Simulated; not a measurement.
# Filling a Woods-Saxon well (radius 1.46 bohr*, depth 41.9 hartree*, edge 0.11 bohr*), 23 to 29 electrons, part 2 of 2

a radial solver, non-relativistic spin-polarised Kohn-Sham, r2SCAN, spherically averaged shells. The steps go on from the part before.

## Step 5: 26 electrons

Candidate: add 1f up. Settings:

```ini
kind = woods-saxon
xc = R2SCAN
radius = 1.46  # bohr
depth = 41.9  # hartree
edge = 0.11  # bohr
z = 0  # e
electrons = 26
background = 0  # e
configuration = 1s2 1p6 1d10 2s2 1f(up 6, down 0)
```

The program writes no log. Results of the run, from its result record (rounded, main fields):

```text
{
  "status": "converged",
  "energy_total [hartree]": -585.816348,
  "energy_kinetic [hartree]": 154.5467,
  "energy_external [hartree]": -1018.207,
  "energy_hartree [hartree]": 306.6506,
  "energy_xc [hartree]": -28.80663,
  "energy_background [hartree]": 0.0,
  "orbitals [level, occupation, hartree, mean radius in bohr]": [
    ["1s up", 1, -15.4078, 0.885591],
    ["1p up", 3, -13.7647, 0.969427],
    ["1d up", 5, -11.2998, 1.03177],
    ["2s up", 1, -8.3907, 0.741329],
    ["1f up", 6, -8.15787, 1.08309],
    ["1s down", 1, -15.2489, 0.876238],
    ["1p down", 3, -13.5554, 0.964624],
    ["1d down", 5, -11.0495, 1.02953],
    ["2s down", 1, -8.27767, 0.746811]
  ],
  "r2_mean [bohr^2]": 1.05539,
  "mag [bohr magneton]": 6,
  "err": 5.8e-07
}
```

Candidate: add 1f down. Changed: configuration = 1s2 1p6 1d10 2s2 1f(up 5, down 1).

Result:

```text
{
  "status": "converged",
  "energy_total [hartree]": -585.583138,
  "energy_kinetic [hartree]": 154.5279,
  "energy_external [hartree]": -1018.175,
  "energy_hartree [hartree]": 306.6337,
  "energy_xc [hartree]": -28.56999,
  "energy_background [hartree]": 0.0,
  "orbitals [level, occupation, hartree, mean radius in bohr]": [
    ["1s up", 1, -15.3842, 0.884254],
    ["1p up", 3, -13.7344, 0.968784],
    ["1d up", 5, -11.2646, 1.03149],
    ["2s up", 1, -8.37798, 0.742077],
    ["1f up", 5, -8.11925, 1.08302],
    ["1s down", 1, -15.2797, 0.87815],
    ["1p down", 3, -13.5968, 0.965663],
    ["1d down", 5, -11.1002, 1.03004],
    ["2s down", 1, -8.30411, 0.745579],
    ["1f down", 1, -7.93409, 1.08252]
  ],
  "r2_mean [bohr^2]": 1.055509,
  "mag [bohr magneton]": 4,
  "err": 5e-07
}
```

Candidate: add 2p up. Changed: configuration = 1s2 1p6 1d10 2s2 1f(up 5, down 0) 2p(up 1, down 0).

Result:

```text
{
  "status": "converged",
  "energy_total [hartree]": -582.119595,
  "energy_kinetic [hartree]": 155.8222,
  "energy_external [hartree]": -1017.228,
  "energy_hartree [hartree]": 307.8417,
  "energy_xc [hartree]": -28.55565,
  "energy_background [hartree]": 0.0,
  "orbitals [level, occupation, hartree, mean radius in bohr]": [
    ["1s up", 1, -15.3524, 0.888397],
    ["1p up", 3, -13.7197, 0.970947],
    ["1d up", 5, -11.2614, 1.03322],
    ["2s up", 1, -8.29515, 0.746041],
    ["1f up", 5, -8.12734, 1.0844],
    ["2p up", 1, -4.42477, 0.866175],
    ["1s down", 1, -15.158, 0.885502],
    ["1p down", 3, -13.5065, 0.968966],
    ["1d down", 5, -11.0262, 1.0317],
    ["2s down", 1, -8.08228, 0.744695]
  ],
  "r2_mean [bohr^2]": 1.047163,
  "mag [bohr magneton]": 6,
  "err": 9.4e-07
}
```

Candidate: move 1f up to 1f down: the same state as a run above.

Candidate: move 2s down to 1f up. Changed: configuration = 1s2 1p6 1d10 2s(up 1, down 0) 1f(up 7, down 0).

Result:

```text
{
  "status": "converged",
  "energy_total [hartree]": -585.730982,
  "energy_kinetic [hartree]": 156.6422,
  "energy_external [hartree]": -1018.115,
  "energy_hartree [hartree]": 304.9827,
  "energy_xc [hartree]": -29.24113,
  "energy_background [hartree]": 0.0,
  "orbitals [level, occupation, hartree, mean radius in bohr]": [
    ["1s up", 1, -15.559, 0.873173],
    ["1p up", 3, -13.8606, 0.964902],
    ["1d up", 5, -11.3714, 1.0296],
    ["2s up", 1, -8.74706, 0.738363],
    ["1f up", 7, -8.21687, 1.0818],
    ["1s down", 1, -15.2891, 0.874808],
    ["1p down", 3, -13.5941, 0.960757],
    ["1d down", 5, -11.0657, 1.02649]
  ],
  "r2_mean [bohr^2]": 1.068567,
  "mag [bohr magneton]": 8,
  "err": 1.6e-07
}
```

Candidate: move 2s down to 1f down. Changed: configuration = 1s2 1p6 1d10 2s(up 1, down 0) 1f(up 6, down 1).

Result:

```text
{
  "status": "converged",
  "energy_total [hartree]": -585.433915,
  "energy_kinetic [hartree]": 156.6262,
  "energy_external [hartree]": -1018.074,
  "energy_hartree [hartree]": 304.9555,
  "energy_xc [hartree]": -28.94183,
  "energy_background [hartree]": 0.0,
  "orbitals [level, occupation, hartree, mean radius in bohr]": [
    ["1s up", 1, -15.5374, 0.871769],
    ["1p up", 3, -13.8319, 0.964254],
    ["1d up", 5, -11.338, 1.02933],
    ["2s up", 1, -8.73604, 0.73919],
    ["1f up", 6, -8.18038, 1.08174],
    ["1s down", 1, -15.3228, 0.876777],
    ["1p down", 3, -13.6387, 0.961894],
    ["1d down", 5, -11.1199, 1.02707],
    ["1f down", 1, -7.93206, 1.0806]
  ],
  "r2_mean [bohr^2]": 1.068768,
  "mag [bohr magneton]": 6,
  "err": 1.6e-07
}
```

| candidate | configuration | above the lowest (hartree*) |
| --- | --- | --- |
| add 1f up | 1s2 1p6 1d10 2s2 1f(up 6, down 0) | lowest |
| add 1f down | 1s2 1p6 1d10 2s2 1f(up 5, down 1) | 0.233 |
| add 2p up | 1s2 1p6 1d10 2s2 1f(up 5, down 0) 2p(up 1, down 0) | 3.70 |
| move 1f up to 1f down | 1s2 1p6 1d10 2s2 1f(up 5, down 1) | 0.233 |
| move 2s down to 1f up | 1s2 1p6 1d10 2s(up 1, down 0) 1f(up 7, down 0) | 0.0854 |
| move 2s down to 1f down | 1s2 1p6 1d10 2s(up 1, down 0) 1f(up 6, down 1) | 0.382 |

The series goes on from 1s2 1p6 1d10 2s2 1f(up 6, down 0).

## Step 6: 27 electrons

Candidate: add 1f up. Settings:

```ini
kind = woods-saxon
xc = R2SCAN
radius = 1.46  # bohr
depth = 41.9  # hartree
edge = 0.11  # bohr
z = 0  # e
electrons = 27
background = 0  # e
configuration = 1s2 1p6 1d10 2s2 1f(up 7, down 0)
```

The program writes no log. Results of the run, from its result record (rounded, main fields):

```text
{
  "status": "converged",
  "energy_total [hartree]": -593.577328,
  "energy_kinetic [hartree]": 162.9705,
  "energy_external [hartree]": -1055.322,
  "energy_hartree [hartree]": 329.0835,
  "energy_xc [hartree]": -30.30955,
  "energy_background [hartree]": 0.0,
  "orbitals [level, occupation, hartree, mean radius in bohr]": [
    ["1s up", 1, -14.5647, 0.889574],
    ["1p up", 3, -12.9385, 0.972369],
    ["1d up", 5, -10.4901, 1.03416],
    ["2s up", 1, -7.55059, 0.741143],
    ["1f up", 7, -7.3641, 1.08516],
    ["1s down", 1, -14.3824, 0.879059],
    ["1p down", 3, -12.7, 0.967028],
    ["1d down", 5, -10.2064, 1.03169],
    ["2s down", 1, -7.42556, 0.74716]
  ],
  "r2_mean [bohr^2]": 1.065792,
  "mag [bohr magneton]": 7,
  "err": 6.1e-07
}
```

Candidate: add 1f down. Changed: configuration = 1s2 1p6 1d10 2s2 1f(up 6, down 1).

Result:

```text
{
  "status": "converged",
  "energy_total [hartree]": -593.30659,
  "energy_kinetic [hartree]": 162.9484,
  "energy_external [hartree]": -1055.284,
  "energy_hartree [hartree]": 329.064,
  "energy_xc [hartree]": -30.03489,
  "energy_background [hartree]": 0.0,
  "orbitals [level, occupation, hartree, mean radius in bohr]": [
    ["1s up", 1, -14.5419, 0.888309],
    ["1p up", 3, -12.9094, 0.971773],
    ["1d up", 5, -10.4565, 1.03391],
    ["2s up", 1, -7.53929, 0.741829],
    ["1f up", 6, -7.3276, 1.0851],
    ["1s down", 1, -14.4133, 0.880966],
    ["1p down", 3, -12.7416, 0.968062],
    ["1d down", 5, -10.2572, 1.0322],
    ["2s down", 1, -7.45201, 0.745935],
    ["1f down", 1, -7.10386, 1.08452]
  ],
  "r2_mean [bohr^2]": 1.065922,
  "mag [bohr magneton]": 5,
  "err": 5.9e-07
}
```

Candidate: add 2p up. Changed: configuration = 1s2 1p6 1d10 2s2 1f(up 6, down 0) 2p(up 1, down 0).

Result:

```text
{
  "status": "converged",
  "energy_total [hartree]": -589.85046,
  "energy_kinetic [hartree]": 164.2334,
  "energy_external [hartree]": -1054.325,
  "energy_hartree [hartree]": 330.279,
  "energy_xc [hartree]": -30.03765,
  "energy_background [hartree]": 0.0,
  "orbitals [level, occupation, hartree, mean radius in bohr]": [
    ["1s up", 1, -14.5113, 0.892288],
    ["1p up", 3, -12.8949, 0.973837],
    ["1d up", 5, -10.4527, 1.03557],
    ["2s up", 1, -7.45685, 0.745914],
    ["1f up", 6, -7.33438, 1.08643],
    ["2p up", 1, -3.60186, 0.867169],
    ["1s down", 1, -14.2924, 0.888287],
    ["1p down", 3, -12.6516, 0.971351],
    ["1d down", 5, -10.1833, 1.03386],
    ["2s down", 1, -7.23039, 0.745133]
  ],
  "r2_mean [bohr^2]": 1.057845,
  "mag [bohr magneton]": 7,
  "err": 5.7e-07
}
```

Candidate: move 1f up to 1f down: the same state as a run above.

Candidate: move 2s down to 1f down. Changed: configuration = 1s2 1p6 1d10 2s(up 1, down 0) 1f(up 7, down 1).

Result:

```text
{
  "status": "converged",
  "energy_total [hartree]": -593.217332,
  "energy_kinetic [hartree]": 165.0478,
  "energy_external [hartree]": -1055.196,
  "energy_hartree [hartree]": 327.3765,
  "energy_xc [hartree]": -30.44509,
  "energy_background [hartree]": 0.0,
  "orbitals [level, occupation, hartree, mean radius in bohr]": [
    ["1s up", 1, -14.6923, 0.87588],
    ["1p up", 3, -13.0049, 0.967235],
    ["1d up", 5, -10.5279, 1.03173],
    ["2s up", 1, -7.89603, 0.738783],
    ["1f up", 7, -7.38645, 1.0838],
    ["1s down", 1, -14.4555, 0.879647],
    ["1p down", 3, -12.7828, 0.964323],
    ["1d down", 5, -10.2765, 1.02923],
    ["1f down", 1, -7.10166, 1.0826]
  ],
  "r2_mean [bohr^2]": 1.078711,
  "mag [bohr magneton]": 7,
  "err": 1.7e-07
}
```

| candidate | configuration | above the lowest (hartree*) |
| --- | --- | --- |
| add 1f up | 1s2 1p6 1d10 2s2 1f(up 7, down 0) | lowest |
| add 1f down | 1s2 1p6 1d10 2s2 1f(up 6, down 1) | 0.271 |
| add 2p up | 1s2 1p6 1d10 2s2 1f(up 6, down 0) 2p(up 1, down 0) | 3.73 |
| move 1f up to 1f down | 1s2 1p6 1d10 2s2 1f(up 6, down 1) | 0.271 |
| move 2s down to 1f down | 1s2 1p6 1d10 2s(up 1, down 0) 1f(up 7, down 1) | 0.360 |

Kept: 1s2 1p6 1d10 2s2 1f(up 7, down 0).

## Step 7: N = 28

Candidate: add 1f down. Settings:

```ini
kind = woods-saxon
xc = R2SCAN
radius = 1.46  # bohr
depth = 41.9  # hartree
edge = 0.11  # bohr
z = 0  # e
electrons = 28
background = 0  # e
configuration = 1s2 1p6 1d10 2s2 1f(up 7, down 1)
```

The program writes no log. Results of the run, from its result record (rounded, main fields):

```text
{
  "status": "converged",
  "energy_total [hartree]": -600.2383,
  "energy_kinetic [hartree]": 171.3242,
  "energy_external [hartree]": -1092.293,
  "energy_hartree [hartree]": 352.2658,
  "energy_xc [hartree]": -31.53577,
  "energy_background [hartree]": 0.0,
  "orbitals [level, occupation, hartree, mean radius in bohr]": [
    ["1s up", 1, -13.7013, 0.892274],
    ["1p up", 3, -12.0854, 0.974698],
    ["1d up", 5, -9.64888, 1.03628],
    ["2s up", 1, -6.70136, 0.741635],
    ["1f up", 7, -6.53582, 1.08715],
    ["1s down", 1, -13.5493, 0.883774],
    ["1p down", 3, -11.8886, 0.97045],
    ["1d down", 5, -9.41632, 1.03434],
    ["2s down", 1, -6.60205, 0.74627],
    ["1f down", 1, -6.2756, 1.08651]
  ],
  "r2_mean [bohr^2]": 1.07587,
  "mag [bohr magneton]": 6,
  "err": 6.8e-07
}
```

Candidate: add 1g up. Changed: configuration = 1s2 1p6 1d10 2s2 1f(up 7, down 0) 1g(up 1, down 0).

Result:

```text
{
  "status": "converged",
  "energy_total [hartree]": -596.847299,
  "energy_kinetic [hartree]": 174.5353,
  "energy_external [hartree]": -1091.463,
  "energy_hartree [hartree]": 351.8073,
  "energy_xc [hartree]": -31.72719,
  "energy_background [hartree]": 0.0,
  "orbitals [level, occupation, hartree, mean radius in bohr]": [
    ["1s up", 1, -13.7421, 0.89297],
    ["1p up", 3, -12.13, 0.975033],
    ["1d up", 5, -9.69652, 1.03638],
    ["2s up", 1, -6.73813, 0.74093],
    ["1f up", 7, -6.58552, 1.08711],
    ["1g up", 1, -2.88811, 1.13161],
    ["1s down", 1, -13.5417, 0.881048],
    ["1p down", 3, -11.8669, 0.968821],
    ["1d down", 5, -9.38211, 1.03339],
    ["2s down", 1, -6.59835, 0.747743]
  ],
  "r2_mean [bohr^2]": 1.078648,
  "mag [bohr magneton]": 8,
  "err": 6.8e-07
}
```

Candidate: add 2p up. Changed: configuration = 1s2 1p6 1d10 2s2 1f(up 7, down 0) 2p(up 1, down 0).

Result:

```text
{
  "status": "converged",
  "energy_total [hartree]": -596.788392,
  "energy_kinetic [hartree]": 172.5996,
  "energy_external [hartree]": -1091.321,
  "energy_hartree [hartree]": 353.4874,
  "energy_xc [hartree]": -31.55422,
  "energy_background [hartree]": 0.0,
  "orbitals [level, occupation, hartree, mean radius in bohr]": [
    ["1s up", 1, -13.6718, 0.896096],
    ["1p up", 3, -12.0712, 0.976671],
    ["1d up", 5, -9.64457, 1.03789],
    ["2s up", 1, -6.61963, 0.745833],
    ["1f up", 7, -6.54151, 1.08845],
    ["2p up", 1, -2.77995, 0.868194],
    ["1s down", 1, -13.4293, 0.89106],
    ["1p down", 3, -11.799, 0.973724],
    ["1d down", 5, -9.34254, 1.036],
    ["2s down", 1, -6.38068, 0.745555]
  ],
  "r2_mean [bohr^2]": 1.068045,
  "mag [bohr magneton]": 8,
  "err": 5.4e-07
}
```

Candidate: move 1f up to 1f down. Changed: configuration = 1s2 1p6 1d10 2s2 1f(up 6, down 2).

Result:

```text
{
  "status": "converged",
  "energy_total [hartree]": -600.022823,
  "energy_kinetic [hartree]": 171.306,
  "energy_external [hartree]": -1092.262,
  "energy_hartree [hartree]": 352.2507,
  "energy_xc [hartree]": -31.31728,
  "energy_background [hartree]": 0.0,
  "orbitals [level, occupation, hartree, mean radius in bohr]": [
    ["1s up", 1, -13.6784, 0.891039],
    ["1p up", 3, -12.0564, 0.974117],
    ["1d up", 5, -9.61547, 1.03604],
    ["2s up", 1, -6.6898, 0.742281],
    ["1f up", 6, -6.49938, 1.08709],
    ["1s down", 1, -13.578, 0.885459],
    ["1p down", 3, -11.9266, 0.97134],
    ["1d down", 5, -9.46226, 1.03477],
    ["2s down", 1, -6.62482, 0.745279],
    ["1f down", 2, -6.32808, 1.08668]
  ],
  "r2_mean [bohr^2]": 1.075966,
  "mag [bohr magneton]": 4,
  "err": 6.2e-07
}
```

| candidate | configuration | above the lowest (hartree*) |
| --- | --- | --- |
| add 1f down | 1s2 1p6 1d10 2s2 1f(up 7, down 1) | lowest |
| add 1g up | 1s2 1p6 1d10 2s2 1f(up 7, down 0) 1g(up 1, down 0) | 3.39 |
| add 2p up | 1s2 1p6 1d10 2s2 1f(up 7, down 0) 2p(up 1, down 0) | 3.45 |
| move 1f up to 1f down | 1s2 1p6 1d10 2s2 1f(up 6, down 2) | 0.215 |

Lowest: 1s2 1p6 1d10 2s2 1f(up 7, down 1).

From the same record, its empty bound levels (hartree) and its density (bohr, e/bohr³):

```text
empty: [["2p up", -2.7996], ["1g up", -2.8371], ["2p down", -2.6749], ["1g down", -2.5546]]
r: [0.04149, 0.1457, 0.25, 0.3543, 0.4585, 0.5628, 0.667, 0.7713, 0.8755, 0.9798, 1.084, 1.188, 1.293, 1.397, 1.501, 1.605, 1.71, 1.814, 1.918, 2.022]
n: [3.046, 2.89, 2.611, 2.307, 2.109, 2.137, 2.453, 2.988, 3.504, 3.676, 3.261, 2.32, 1.251, 0.5012, 0.1514, 0.03747, 0.008248, 0.001795, 0.0003935, 8.8e-05]
```

## Step 8: 29 electrons

Candidate: add 1f down. Settings:

```ini
kind = woods-saxon
xc = R2SCAN
radius = 1.46  # bohr
depth = 41.9  # hartree
edge = 0.11  # bohr
z = 0  # e
electrons = 29
background = 0  # e
configuration = 1s2 1p6 1d10 2s2 1f(up 7, down 2)
```

The program writes no log. Results of the run, from its result record (rounded, main fields):

```text
{
  "status": "converged",
  "energy_total [hartree]": -606.127286,
  "energy_kinetic [hartree]": 179.6342,
  "energy_external [hartree]": -1129.164,
  "energy_hartree [hartree]": 376.2183,
  "energy_xc [hartree]": -32.81613,
  "energy_background [hartree]": 0.0,
  "orbitals [level, occupation, hartree, mean radius in bohr]": [
    ["1s up", 1, -12.8402, 0.894985],
    ["1p up", 3, -11.2346, 0.977026],
    ["1d up", 5, -8.80989, 1.03839],
    ["2s up", 1, -5.85401, 0.742082],
    ["1f up", 7, -5.70954, 1.08912],
    ["1s down", 1, -12.7164, 0.888251],
    ["1p down", 3, -11.0759, 0.973713],
    ["1d down", 5, -8.6235, 1.0369],
    ["2s down", 1, -5.77699, 0.745606],
    ["1f down", 2, -5.50184, 1.08865]
  ],
  "r2_mean [bohr^2]": 1.085506,
  "mag [bohr magneton]": 5,
  "err": 7.3e-07
}
```

Candidate: add 1g up. Changed: configuration = 1s2 1p6 1d10 2s2 1f(up 7, down 1) 1g(up 1, down 0).

Result:

```text
{
  "status": "converged",
  "energy_total [hartree]": -602.694542,
  "energy_kinetic [hartree]": 182.8342,
  "energy_external [hartree]": -1128.325,
  "energy_hartree [hartree]": 375.7482,
  "energy_xc [hartree]": -32.95188,
  "energy_background [hartree]": 0.0,
  "orbitals [level, occupation, hartree, mean radius in bohr]": [
    ["1s up", 1, -12.8809, 0.895664],
    ["1p up", 3, -11.279, 0.977353],
    ["1d up", 5, -8.85727, 1.03849],
    ["2s up", 1, -5.89081, 0.741405],
    ["1f up", 7, -5.75908, 1.08909],
    ["1g up", 1, -2.07523, 1.13351],
    ["1s down", 1, -12.7107, 0.885752],
    ["1p down", 3, -11.0575, 0.972232],
    ["1d down", 5, -8.59384, 1.03603],
    ["2s down", 1, -5.77674, 0.74684],
    ["1f down", 1, -5.46274, 1.08815]
  ],
  "r2_mean [bohr^2]": 1.088197,
  "mag [bohr magneton]": 7,
  "err": 8e-07
}
```

Candidate: add 2p up. Changed: configuration = 1s2 1p6 1d10 2s2 1f(up 7, down 1) 2p(up 1, down 0).

Result:

```text
{
  "status": "converged",
  "energy_total [hartree]": -602.613772,
  "energy_kinetic [hartree]": 180.8994,
  "energy_external [hartree]": -1128.17,
  "energy_hartree [hartree]": 377.4374,
  "energy_xc [hartree]": -32.78065,
  "energy_background [hartree]": 0.0,
  "orbitals [level, occupation, hartree, mean radius in bohr]": [
    ["1s up", 1, -12.8119, 0.898712],
    ["1p up", 3, -11.221, 0.978947],
    ["1d up", 5, -8.80582, 1.03998],
    ["2s up", 1, -5.77336, 0.746444],
    ["1f up", 7, -5.7153, 1.09042],
    ["2p up", 1, -1.94592, 0.869259],
    ["1s down", 1, -12.6004, 0.895645],
    ["1p down", 3, -10.9905, 0.977069],
    ["1d down", 5, -8.55445, 1.03862],
    ["2s down", 1, -5.55864, 0.744831],
    ["1f down", 1, -5.44078, 1.08962]
  ],
  "r2_mean [bohr^2]": 1.077966,
  "mag [bohr magneton]": 7,
  "err": 6.2e-07
}
```

Candidate: move 1f up to 1f down. Changed: configuration = 1s2 1p6 1d10 2s2 1f(up 6, down 3).

Result:

```text
{
  "status": "converged",
  "energy_total [hartree]": -605.96188,
  "energy_kinetic [hartree]": 179.6199,
  "energy_external [hartree]": -1129.14,
  "energy_hartree [hartree]": 376.2069,
  "energy_xc [hartree]": -32.64847,
  "energy_background [hartree]": 0.0,
  "orbitals [level, occupation, hartree, mean radius in bohr]": [
    ["1s up", 1, -12.8173, 0.893775],
    ["1p up", 3, -11.2057, 0.976457],
    ["1d up", 5, -8.77661, 1.03815],
    ["2s up", 1, -5.84226, 0.742693],
    ["1f up", 6, -5.67316, 1.08906],
    ["1s down", 1, -12.7435, 0.889777],
    ["1p down", 3, -11.1111, 0.974496],
    ["1d down", 5, -8.6657, 1.03727],
    ["2s down", 1, -5.79672, 0.744766],
    ["1f down", 3, -5.54967, 1.08879]
  ],
  "r2_mean [bohr^2]": 1.085575,
  "mag [bohr magneton]": 3,
  "err": 5.8e-07
}
```

| candidate | configuration | above the lowest (hartree*) |
| --- | --- | --- |
| add 1f down | 1s2 1p6 1d10 2s2 1f(up 7, down 2) | lowest |
| add 1g up | 1s2 1p6 1d10 2s2 1f(up 7, down 1) 1g(up 1, down 0) | 3.43 |
| add 2p up | 1s2 1p6 1d10 2s2 1f(up 7, down 1) 2p(up 1, down 0) | 3.51 |
| move 1f up to 1f down | 1s2 1p6 1d10 2s2 1f(up 6, down 3) | 0.165 |

Lowest: 1s2 1p6 1d10 2s2 1f(up 7, down 2).

## Step 9: The series side by side

| N | configuration | unpaired | chemical potential (hartree*) | addition energy (hartree*) | rms radius (bohr*) |
| --- | --- | --- | --- | --- | --- |
| 23 | 1s2 1p6 1d10 2s2 1f(up 3, down 0) | 3 | -10.93 | 0.792 | 1.01 |
| 24 | 1s2 1p6 1d10 2s2 1f(up 4, down 0) | 4 | -10.14 | 0.793 | 1.02 |
| 25 | 1s2 1p6 1d10 2s2 1f(up 5, down 0) | 5 | -9.348 | 0.793 | 1.02 |
| 26 | 1s2 1p6 1d10 2s2 1f(up 6, down 0) | 6 | -8.555 | 0.794 | 1.03 |
| 27 | 1s2 1p6 1d10 2s2 1f(up 7, down 0) | 7 | -7.761 | 1.10 | 1.03 |
| 28 | 1s2 1p6 1d10 2s2 1f(up 7, down 1) | 6 | -6.661 | 0.772 | 1.04 |
| 29 | 1s2 1p6 1d10 2s2 1f(up 7, down 2) | 5 | -5.889 | - | 1.04 |

Chemical potential E(N) - E(N-1); addition energy E(N+1) + E(N-1) - 2E(N).

Density of N = 29:

r (bohr*), 1000 × density and a bar:
```
     0.04    3020.80 ########################
     0.20    2736.40 ######################
     0.36    2285.60 ##################
     0.51    2079.20 ################
     0.67    2479.10 ####################
     0.83    3351.60 ##########################
     0.98    3795.40 ##############################
     1.14    2921.30 #######################
     1.30    1277.90 ##########
     1.46     284.41 ##
     1.61      36.39 
     1.77       3.78 
     1.93       0.39 
     2.08       0.04
```

## Step 10: Outcome

What follows sums up all 2 parts.

```
               quantity                                      value
     closed shells at N                         none in this range
largest addition energy  1.10 hartree* at N = 27 (of N = 23 to 28)
most unpaired electrons                                7 at N = 27
configuration at N = 29          1s2 1p6 1d10 2s2 1f(up 7, down 2)
```

**Reading.** No closed-shell configuration falls in this range; the second difference peaks at N = 27, where a shell is half full. Among the lowest states kept at each count, up to 7 electrons are unpaired (N = 27), since exchange favours parallel spins. Only a few candidates are tried at each count, so a lower state may have been missed.
